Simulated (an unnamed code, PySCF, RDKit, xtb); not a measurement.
# GeNHTeF: a search for the lowest isomer, part 2 of 2

Task: start from the formula GeNHTeF (odd number of electrons), draw up candidate structures, narrow them down in stages, and characterise the one that lies lowest at 298.15 K.

xtb, the unnamed code and PySCF; isolated molecules.

## Step 11: c979a at MP2/def2-TZVPP

input.yaml reads:

```yaml
crystal:
  periodic: [false, false, false]
  atoms:
    - {symbol: F, position_ang: [0.254793, 0.649681, 1.265513]}
    - {symbol: Ge, position_ang: [-0.604034, 0.860945, -0.296674]}
    - {symbol: "N", position_ang: [-2.310170, 0.495718, 0.423188]}
    - {symbol: Te, position_ang: [-4.059505, 0.497988, -0.670004]}
    - {symbol: H, position_ang: [-2.415515, 0.276057, 1.426560]}
basis:
  gaussian:
    orbitals: def2-TZVPP
correlation:
  method: mp2
  frozen_orbitals: {Te: 4, F: 1, "N": 1, Ge: 9, H: 0}
magnetization:
  spin_polarized: true
  initial_magnetization: 1
```

Run with:

```console
$ dft run input.yaml --threads 2 --pin off --max-ram 4350MiB --events-out events.jsonl --progress --plain --runs-dir runs
```

The log of the run, shortened:

```text
Warning: RAYON_NUM_THREADS=2 ignored (pool sized by the plan → 2); use --threads N
Functional definition: HF
  name "HF"
[...]
1285 factors; integrals over basis functions are off by at most 7.5e-4 eV
[...]
mean field -67945.52431125 eV, -2496.9519633078 hartree, gradient 1.9e-6 eV, S^2 0.765525; 7 other end points of the search recorded, 0 dependent functions left out
15 core orbitals not correlated: weight in the atoms' cores, before any rotation towards them, 1.000 or more for the frozen orbitals, at most 0.000 for the correlated occupied ones
reference -67945.52431125 eV, -2496.9519633078 hartree; 22, 21 occupied and 137, 138 virtual orbitals, 1285 factors
second order -30.71701535 eV of doubles, -0.00000000 eV of singles
Total energy: -67976.24132659 eV, -2498.0807928011 hartree
```

It took 23 s on 2 threads of Arm Neoverse V1, shared host; peak memory 0.59 GiB.

## Step 12: c983a at CCSD(T)/def2-SVP

input.yaml reads:

```yaml
crystal:
  periodic: [false, false, false]
  atoms:
    - {symbol: F, position_ang: [-0.140558, 1.156304, 0.512852]}
    - {symbol: Ge, position_ang: [1.160532, 2.372846, 0.476890]}
    - {symbol: "N", position_ang: [0.775586, 3.173196, 2.141800]}
    - {symbol: Te, position_ang: [-0.680819, 2.780596, 3.563573]}
    - {symbol: H, position_ang: [1.386194, 3.954508, 2.425030]}
basis:
  gaussian:
    orbitals: def2-SVP
magnetization:
  spin_polarized: true
  initial_magnetization: 1
correlation:
  method: ccsd_t
  frozen_orbitals: {Te: 4, F: 1, "N": 1, Ge: 9, H: 0}
scf:
  omitted_lower_state_checks: [cluster_reference]
```

Run with:

```console
$ dft run input.yaml --threads 2 --pin off --max-ram 4350MiB --events-out events.jsonl --progress --plain --runs-dir runs
```

The log of the run, shortened:

```text
Warning: RAYON_NUM_THREADS=2 ignored (pool sized by the plan → 2); use --threads N
[... 2 set-up lines as earlier in the session ...]
[...]
972 factors; integrals over basis functions are off by at most 5.1e-4 eV
[...]
mean field -67932.49446333 eV, -2496.4731252288 hartree, gradient 2.5e-6 eV, S^2 0.759524; 7 other end points of the search recorded, 0 dependent functions left out
15 core orbitals not correlated: weight in the atoms' cores, before any rotation towards them, 1.000 or more for the frozen orbitals, at most 0.000 for the correlated occupied ones
reference -67932.49446333 eV, -2496.4731252288 hartree; 22, 21 occupied and 54, 55 virtual orbitals, 972 factors
second order -18.07221521 eV of doubles, -0.00000000 eV of singles
cycle   1  -17.69979713 eV  change    3.7e-1 eV  update   1.4e-1
[...]
cycle  11  -18.42949828 eV  change    9.3e-7 eV  update   4.0e-5
perturbative correction -0.56698347 eV, -0.0208362583 hartree
Total energy: -67951.49094508 eV, -2497.1712330569 hartree
Checks for a lower state left out: cluster_reference
```

It took 35 s on 2 threads of Arm Neoverse V1, shared host; peak memory 0.76 GiB.

## Step 13: Putting it together

Energies in kcal/mol from c979a; G adds the thermal terms to the CCSD(T)/def2-SVP + MP2/def2-TZVPP - MP2/def2-SVP energy. The columns left of the relaxed level are at the tight-binding geometries.

| label | SMILES | spin | GFN2-xTB | HF/STO-3G | r2SCAN-D4/def2-SVP | BLYP-D3(BJ)/def2-SVP | HF/def2-SVP | MP2/def2-SVP | CCSD(T)/def2-SVP + MP2/def2-TZVPP - MP2/def2-SVP | G | share at equilibrium | T1 |
| --- | --- | --- | --- | --- | --- | --- | --- | --- | --- | --- | --- | --- |
| c979a | [F][Ge][NH][Te] ‡ | doublet | 0.0 | 0.0 | 0.0 | 0.0 | 0.0 | 0.0 | 0.0 | 0.0 | 97.7 % | 0.017 |
| c983a | [F][Ge][NH][Te] ‡ | doublet | 3.4 | -3.0 | 0.9 | 1.4 | 1.5 | 1.9 | 1.9 | 2.2 | 2.3 % | 0.017 |

‡ marks the bonded skeleton alone, with all bonds drawn single: no Lewis structure was assigned that passes a check against the bond lengths.

Lowest found: c979a, `[F][Ge][NH][Te]` ‡, a doublet of point group Cs. Bond lengths: F1–Ge2 1.795 Å, Ge2–N3 1.887 Å, N3–Te4 2.063 Å, N3–H5 1.033 Å. Angles: F1–Ge2–N3 94.5°, Ge2–N3–Te4 124.3°, Ge2–N3–H5 120.3°, Te4–N3–H5 115.4°.

```xyz
5

F     0.2548    0.6497    1.2655
Ge   -0.6040    0.8609   -0.2967
N    -2.3102    0.4957    0.4232
Te   -4.0595    0.4980   -0.6700
H    -2.4155    0.2761    1.4266
```

‡ marks the bonded skeleton alone, with all bonds drawn single: no Lewis structure was assigned that passes a check against the bond lengths.

## Step 14: Density, orbitals and dipole (PBE0/def2-TZVPD)

input.yaml reads:

```yaml
crystal:
  periodic: [false, false, false]
  atoms:
    - {symbol: F, position_ang: [0.254793, 0.649681, 1.265513]}
    - {symbol: Ge, position_ang: [-0.604034, 0.860945, -0.296674]}
    - {symbol: "N", position_ang: [-2.310170, 0.495718, 0.423188]}
    - {symbol: Te, position_ang: [-4.059505, 0.497988, -0.670004]}
    - {symbol: H, position_ang: [-2.415515, 0.276057, 1.426560]}
basis:
  gaussian:
    orbitals: def2-TZVPD
magnetization:
  spin_polarized: true
  initial_magnetization: 1
hamiltonian:
  xc: pbe0
output: {forces: true, orbitals: {seedname: orbitals}}
```

Run with:

```console
$ dft run input.yaml --threads 2 --pin off --max-ram 4350MiB --events-out events.jsonl --progress --plain --runs-dir runs
```

The log of the run, shortened:

```text
Warning: RAYON_NUM_THREADS=2 ignored (pool sized by the plan → 2); use --threads N
Functional definition: PBE0
  name "PBE0"
[...]
1330 factors; their error is unknown
[...]
mean field -68026.34945004 eV, -2499.9222323732 hartree, gradient 9.8e-7 eV, S^2 0.754217; 2 other end points of the search recorded, 0 dependent functions left out
[...]
reference -68026.34948997 eV, -2499.9222338407 hartree; 37, 36 occupied and 162, 163 virtual orbitals, 1330 factors
Total energy: -68026.34948997 eV, -2499.9222338407 hartree
Atom 0 at     0.254793     0.649681     1.265513 Å, force    -0.303783     0.072759    -0.543670 eV/Å
Atom 1 at    -0.604034     0.860945    -0.296674 Å, force    -0.580236    -0.248462     0.850901 eV/Å
Atom 2 at    -2.310170     0.495718     0.423188 Å, force    -0.275636     0.018349    -0.259598 eV/Å
Atom 3 at    -4.059505     0.497988    -0.670004 Å, force     1.134433     0.004740     0.678420 eV/Å
Atom 4 at    -2.415515     0.276057     1.426560 Å, force     0.025222     0.152614    -0.726052 eV/Å
Dipole moment:    -0.193465     0.019103    -0.213381 e Å
```

It took 25 s on 2 threads of Arm Neoverse V1, shared host; peak memory 0.79 GiB.

## Step 15: Frequencies after a tight-binding relaxation (GFN2-xTB)

start.xyz reads:

```xyz
5
c979a
F      0.254793     0.649681     1.265513
Ge    -0.604034     0.860945    -0.296674
N     -2.310170     0.495718     0.423188
Te    -4.059505     0.497988    -0.670004
H     -2.415515     0.276057     1.426560
```

Run with:

```console
$ xtb start.xyz --gfn 2 --ohess tight --uhf 1
```

The log of the run, shortened:

```text
* xtb version 6.7.1
[...]
          :  # basis functions                  29          :
[...]
          :  # electrons                        23          :
[...]
          :  Hamiltonian                  GFN2-xTB          :
[...]
          :  net charge                          0          :
          :  unpaired electrons                  1          :
[...]
   *** convergence criteria satisfied after 23 iterations ***
[...]
   *** GEOMETRY OPTIMIZATION CONVERGED AFTER 8 ITERATIONS ***
[...]
   *** convergence criteria satisfied after 3 iterations ***
[...]
         ::                     SUMMARY                     ::
         :::::::::::::::::::::::::::::::::::::::::::::::::::::
         :: total energy             -13.245347944564 Eh    ::
         :: gradient norm              0.000149404972 Eh/a0 ::
         :: HOMO-LUMO gap              2.672561208884 eV    ::
         ::.................................................::
         :: SCC energy               -13.276505720280 Eh    ::
         :: -> isotropic ES            0.008031416742 Eh    ::
         :: -> anisotropic ES         -0.001875620902 Eh    ::
         :: -> anisotropic XC         -0.004941611289 Eh    ::
         :: -> dispersion             -0.003653872016 Eh    ::
         :: repulsion energy           0.031157775716 Eh    ::
         :: add. restraining           0.000000000000 Eh    ::
         :: total charge               0.000000000000 e     ::
         :::::::::::::::::::::::::::::::::::::::::::::::::::::
[...]
        12        1.0000           -0.3519839              -9.5780 (HOMO)
        13                         -0.2537689              -6.9054 (LUMO)
[...]
     #   Z          covCN         q      C6AA      α(0)
     1   9          0.709    -0.326    12.629     4.196
     2  32          1.782     0.423   244.898    32.705
     3   7          2.534    -0.349    29.022     8.001
     4  52          1.084     0.073   422.474    38.300
     5   1          0.863     0.178     1.223     1.732
[...]
          | TOTAL ENERGY              -13.245347944564 Eh   |
          | TOTAL ENTHALPY            -13.222923223116 Eh   |
          | TOTAL FREE ENERGY         -13.262841389513 Eh   |
          | GRADIENT NORM               0.000149353206 Eh/α |
[...]
```

## Step 16: Electronic excitations (TD-B3LYP/def2-SVPD)

input.py reads:

```python
from pyscf import gto, dft, tdscf

system = gto.Mole()
system.atom = [
    ('F', (0.254793, 0.649681, 1.265513)),
    ('Ge', (-0.604034, 0.860945, -0.296674)),
    ('N', (-2.310170, 0.495718, 0.423188)),
    ('Te', (-4.059505, 0.497988, -0.670004)),
    ('H', (-2.415515, 0.276057, 1.426560)),
]
system.spin = 1
system.ecp = {'Te': 'def2-svp'}
system.basis = 'def2-svpd'
system.charge = 0
system.max_memory = 3100
system.verbose = 3
system.build()

mf = dft.UKS(system, xc='b3lyp')
mf = mf.density_fit(auxbasis='def2-universal-jkfit')
mf.max_cycle = 100
mf.grids.level = 2
mf.kernel()
if not mf.converged:
    mf = mf.newton().run(mf.mo_coeff, mf.mo_occ)

e_final = mf.e_tot
print('E = %.10f Eh' % e_final)

td = mf.TDA()
td.nstates = 5
td.kernel()
td.analyze()
roots = td.e * 27.211386
osc = td.oscillator_strength()
print('state   eV      nm      f')
for i, (w, f) in enumerate(zip(roots, osc), 1):
    print('%3d %9.4f %8.1f %9.5f' % (i, w, 1239.842 / w, f))
```

Run with:

```console
$ OMP_NUM_THREADS=2 python input.py
```

The log of the run:

```text
WARN: HOMO -0.672613679472393 >= LUMO -0.672613679472391

converged SCF energy = -2500.02008710098  <S^2> = 0.75267898  2S+1 = 2.0026772
E = -2500.0200871010 Eh
Excitation energies (eV)
[0.50640338 2.83695087 2.91240405 2.96713122 3.03999968]

** Excitation energies and oscillator strengths **
state   eV      nm      f
  1    0.5064   2448.3   0.00001
  2    2.8370    437.0   0.00003
  3    2.9124    425.7   0.00127
  4    2.9671    417.9   0.00009
  5    3.0400    407.8   0.00266
```

The roots found:

| excited state | energy (eV) | strength |
| --- | --- | --- |
| 1 | 0.506 | 0.0000 |
| 2 | 2.837 | 0.0000 |
| 3 | 2.912 | 0.0013 |
| 4 | 2.967 | 0.0001 |
| 5 | 3.040 | 0.0027 |

## Step 17: The cation at the same geometry (PBE0/def2-TZVPD)

input.yaml reads:

```yaml
basis:
  gaussian:
    orbitals: def2-TZVPD
crystal:
  periodic: [false, false, false]
  atoms:
    - symbol: F
      position_ang: [0.254793, 0.649681, 1.265513]
    - symbol: Ge
      position_ang: [-0.604034, 0.860945, -0.296674]
    - symbol: N
      position_ang: [-2.310170, 0.495718, 0.423188]
    - symbol: Te
      position_ang: [-4.059505, 0.497988, -0.670004]
    - symbol: H
      position_ang: [-2.415515, 0.276057, 1.426560]
total_charge: 1
hamiltonian:
  xc: {name: PBE0}
```

Run with:

```console
$ dft run input.yaml --threads 2 --pin off --max-ram 4350MiB --events-out events.jsonl --progress --plain --runs-dir runs
```

The log of the run:

```text
Warning: RAYON_NUM_THREADS=2 ignored (pool sized by the plan → 2); use --threads N
[... 2 set-up lines as earlier in the session ...]
  parameter a = 0.25
  parameter kappa = 0.804
  parameter beta = 0.06672455060314922
  exchange = (1 - a)*pbe_x(kappa = kappa, mu = beta*pi^2/3) + a*exact_x
  correlation = pbe_c(beta = beta)
1330 factors; their error is unknown
mean field evaluation 1: about -67991.8589 eV, gradient 1.1e2 eV
mean field evaluation 2: about -67694.1826 eV, gradient 3.0e2 eV
mean field evaluation 4: about -68011.8974 eV, gradient 5.2e1 eV
mean field evaluation 8: about -68017.1049 eV, gradient 5.0e-1 eV
mean field evaluation 16: about -68017.5019 eV, gradient 3.4e-4 eV
mean field -68017.50193290 eV, -2499.5970921153 hartree, gradient 1.9e-5 eV, S^2 0.000000; 2 other end points of the search recorded, 0 dependent functions left out
reference -68017.50196892 eV, -2499.5970934391 hartree; 36, 36 occupied and 163, 163 virtual orbitals, 1330 factors
Total energy: -68017.50196892 eV, -2499.5970934391 hartree
```

Run time: 6.6 s. Hardware: 2 threads of Arm Neoverse V1, shared host.

Difference from the parent: 8.85 eV. Only this spin of the product was run; a higher spin can lie lower.

## Step 18: The anion at the same geometry (PBE0/def2-TZVPD)

input.yaml reads:

```yaml
basis:
  gaussian: {orbitals: def2-TZVPD}
crystal:
  periodic: [false, false, false]
  atoms:
    - {symbol: F, position_ang: [0.254793, 0.649681, 1.265513]}
    - {symbol: Ge, position_ang: [-0.604034, 0.860945, -0.296674]}
    - {symbol: N, position_ang: [-2.310170, 0.495718, 0.423188]}
    - {symbol: Te, position_ang: [-4.059505, 0.497988, -0.670004]}
    - {symbol: H, position_ang: [-2.415515, 0.276057, 1.426560]}
total_charge: -1
hamiltonian: {xc: {name: PBE0}}
scf: {lower_state_search: "off"}
```

Run with:

```console
$ dft run input.yaml --threads 2 --pin off --max-ram 4350MiB --events-out events.jsonl --progress --plain --runs-dir runs
```

The log of the run, shortened:

```text
Warning: RAYON_NUM_THREADS=2 ignored (pool sized by the plan → 2); use --threads N
[... 2 set-up lines as earlier in the session ...]
[...]
1330 factors; their error is unknown
[...]
mean field -68028.42121461 eV, -2499.9983683169 hartree, gradient 4.9e-6 eV, S^2 0.000000; 0 other end points of the search recorded, 0 dependent functions left out
reference -68028.42125892 eV, -2499.9983699454 hartree; 37, 37 occupied and 162, 162 virtual orbitals, 1330 factors
Total energy: -68028.42125892 eV, -2499.9983699454 hartree
Checks for a lower state left out: stability, starts, cluster_reference, orbital_swaps, neighbouring_geometries, increment
```

Wall time 3.3 s (2 threads of Arm Neoverse V1, shared host).

Parent less the species with the added electron: 2.07 eV.

## Step 19: The quartet at the same geometry (PBE0/def2-TZVPD)

input.yaml reads:

```yaml
crystal:
  periodic: [false, false, false]
  atoms:
    - {symbol: F, position_ang: [0.254793, 0.649681, 1.265513]}
    - {symbol: Ge, position_ang: [-0.604034, 0.860945, -0.296674]}
    - {symbol: "N", position_ang: [-2.310170, 0.495718, 0.423188]}
    - {symbol: Te, position_ang: [-4.059505, 0.497988, -0.670004]}
    - {symbol: H, position_ang: [-2.415515, 0.276057, 1.426560]}
basis:
  gaussian:
    orbitals: def2-TZVPD
magnetization:
  spin_polarized: true
  initial_magnetization: 3
hamiltonian:
  xc: {name: PBE0}
```

Run with:

```console
$ dft run input.yaml --threads 2 --pin off --max-ram 4350MiB --events-out events.jsonl --progress --plain --runs-dir runs
```

The log of the run, shortened:

```text
Warning: RAYON_NUM_THREADS=2 ignored (pool sized by the plan → 2); use --threads N
[... 7 set-up lines as earlier in the session ...]
1330 factors; their error is unknown
mean field evaluation 1: about -68012.3008 eV, gradient 5.4e1 eV
mean field evaluation 2: about -67928.3333 eV, gradient 1.3e2 eV
mean field evaluation 4: about -68023.0192 eV, gradient 1.1e1 eV
mean field evaluation 8: about -68023.3504 eV, gradient 2.0e-1 eV
mean field evaluation 16: about -68023.7533 eV, gradient 3.3e-3 eV
mean field evaluation 32: about -68021.4050 eV, gradient 1.3e1 eV
mean field -68023.75331122 eV, -2499.8268260312 hartree, gradient 1.8e-5 eV, S^2 3.757654; 3 other end points of the search recorded, 0 dependent functions left out
reference -68023.75336280 eV, -2499.8268279268 hartree; 38, 35 occupied and 161, 164 virtual orbitals, 1330 factors
Total energy: -68023.75336280 eV, -2499.8268279268 hartree
```

It took 28 s on 2 threads of Arm Neoverse V1, shared host; peak memory 0.82 GiB.

It lies 2.60 eV above the doublet.

## Step 20: Results

This closing draws on all 2 parts.

| quantity | value |
| --- | --- |
| lowest structure found | [F][Ge][NH][Te] ‡, doublet, Cs |
| next finalist | [F][Ge][NH][Te] ‡, doublet, 2.2 kcal/mol higher in G |
| share at equilibrium, among the finalists | 97.7 % |
| funnel | 56 starts, 27 minima at GFN2-xTB, 9 screening runs, 1 rescued, 4 relaxed, 2 ranked |
| harmonic wavenumbers, lowest and highest (BLYP-D3(BJ)/def2-SVP) | 74 and 3388 cm⁻¹ |
| rotational constants, same geometry | 0.4277, 0.02226, 0.02116 cm⁻¹ |
| dipole moment (PBE0/def2-TZVPD) | 1.39 D |
| HOMO energy (highest over α and β) (PBE0/def2-TZVPD) | -6.34 eV |
| LUMO energy (lowest over α and β) (PBE0/def2-TZVPD) | -3.80 eV |
| lowest excitation (TD-B3LYP/def2-SVPD) | 0.51 eV (f = 0.000) |
| vertical ionisation energy (to the singlet cation) | 8.85 eV |
| vertical electron affinity | 2.07 eV |
| vertical quartet less doublet | +2.60 eV |

**Reading.** The lowest structure found is `[F][Ge][NH][Te]` ‡. The next finalist is drawn with the same bonds. GFN2-xTB, HF/STO-3G, r2SCAN-D4/def2-SVP, BLYP-D3(BJ)/def2-SVP, HF/def2-SVP and MP2/def2-SVP already put its bonding pattern lowest among the structures in one piece. Spin-orbit coupling, which matters for elements this heavy, is left out. 3 minima inside the window were never screened. Lowest found is not proven lowest: the search is finite, and each finalist counts with one conformer.

‡ marks the bonded skeleton alone, with all bonds drawn single: no Lewis structure was assigned that passes a check against the bond lengths.
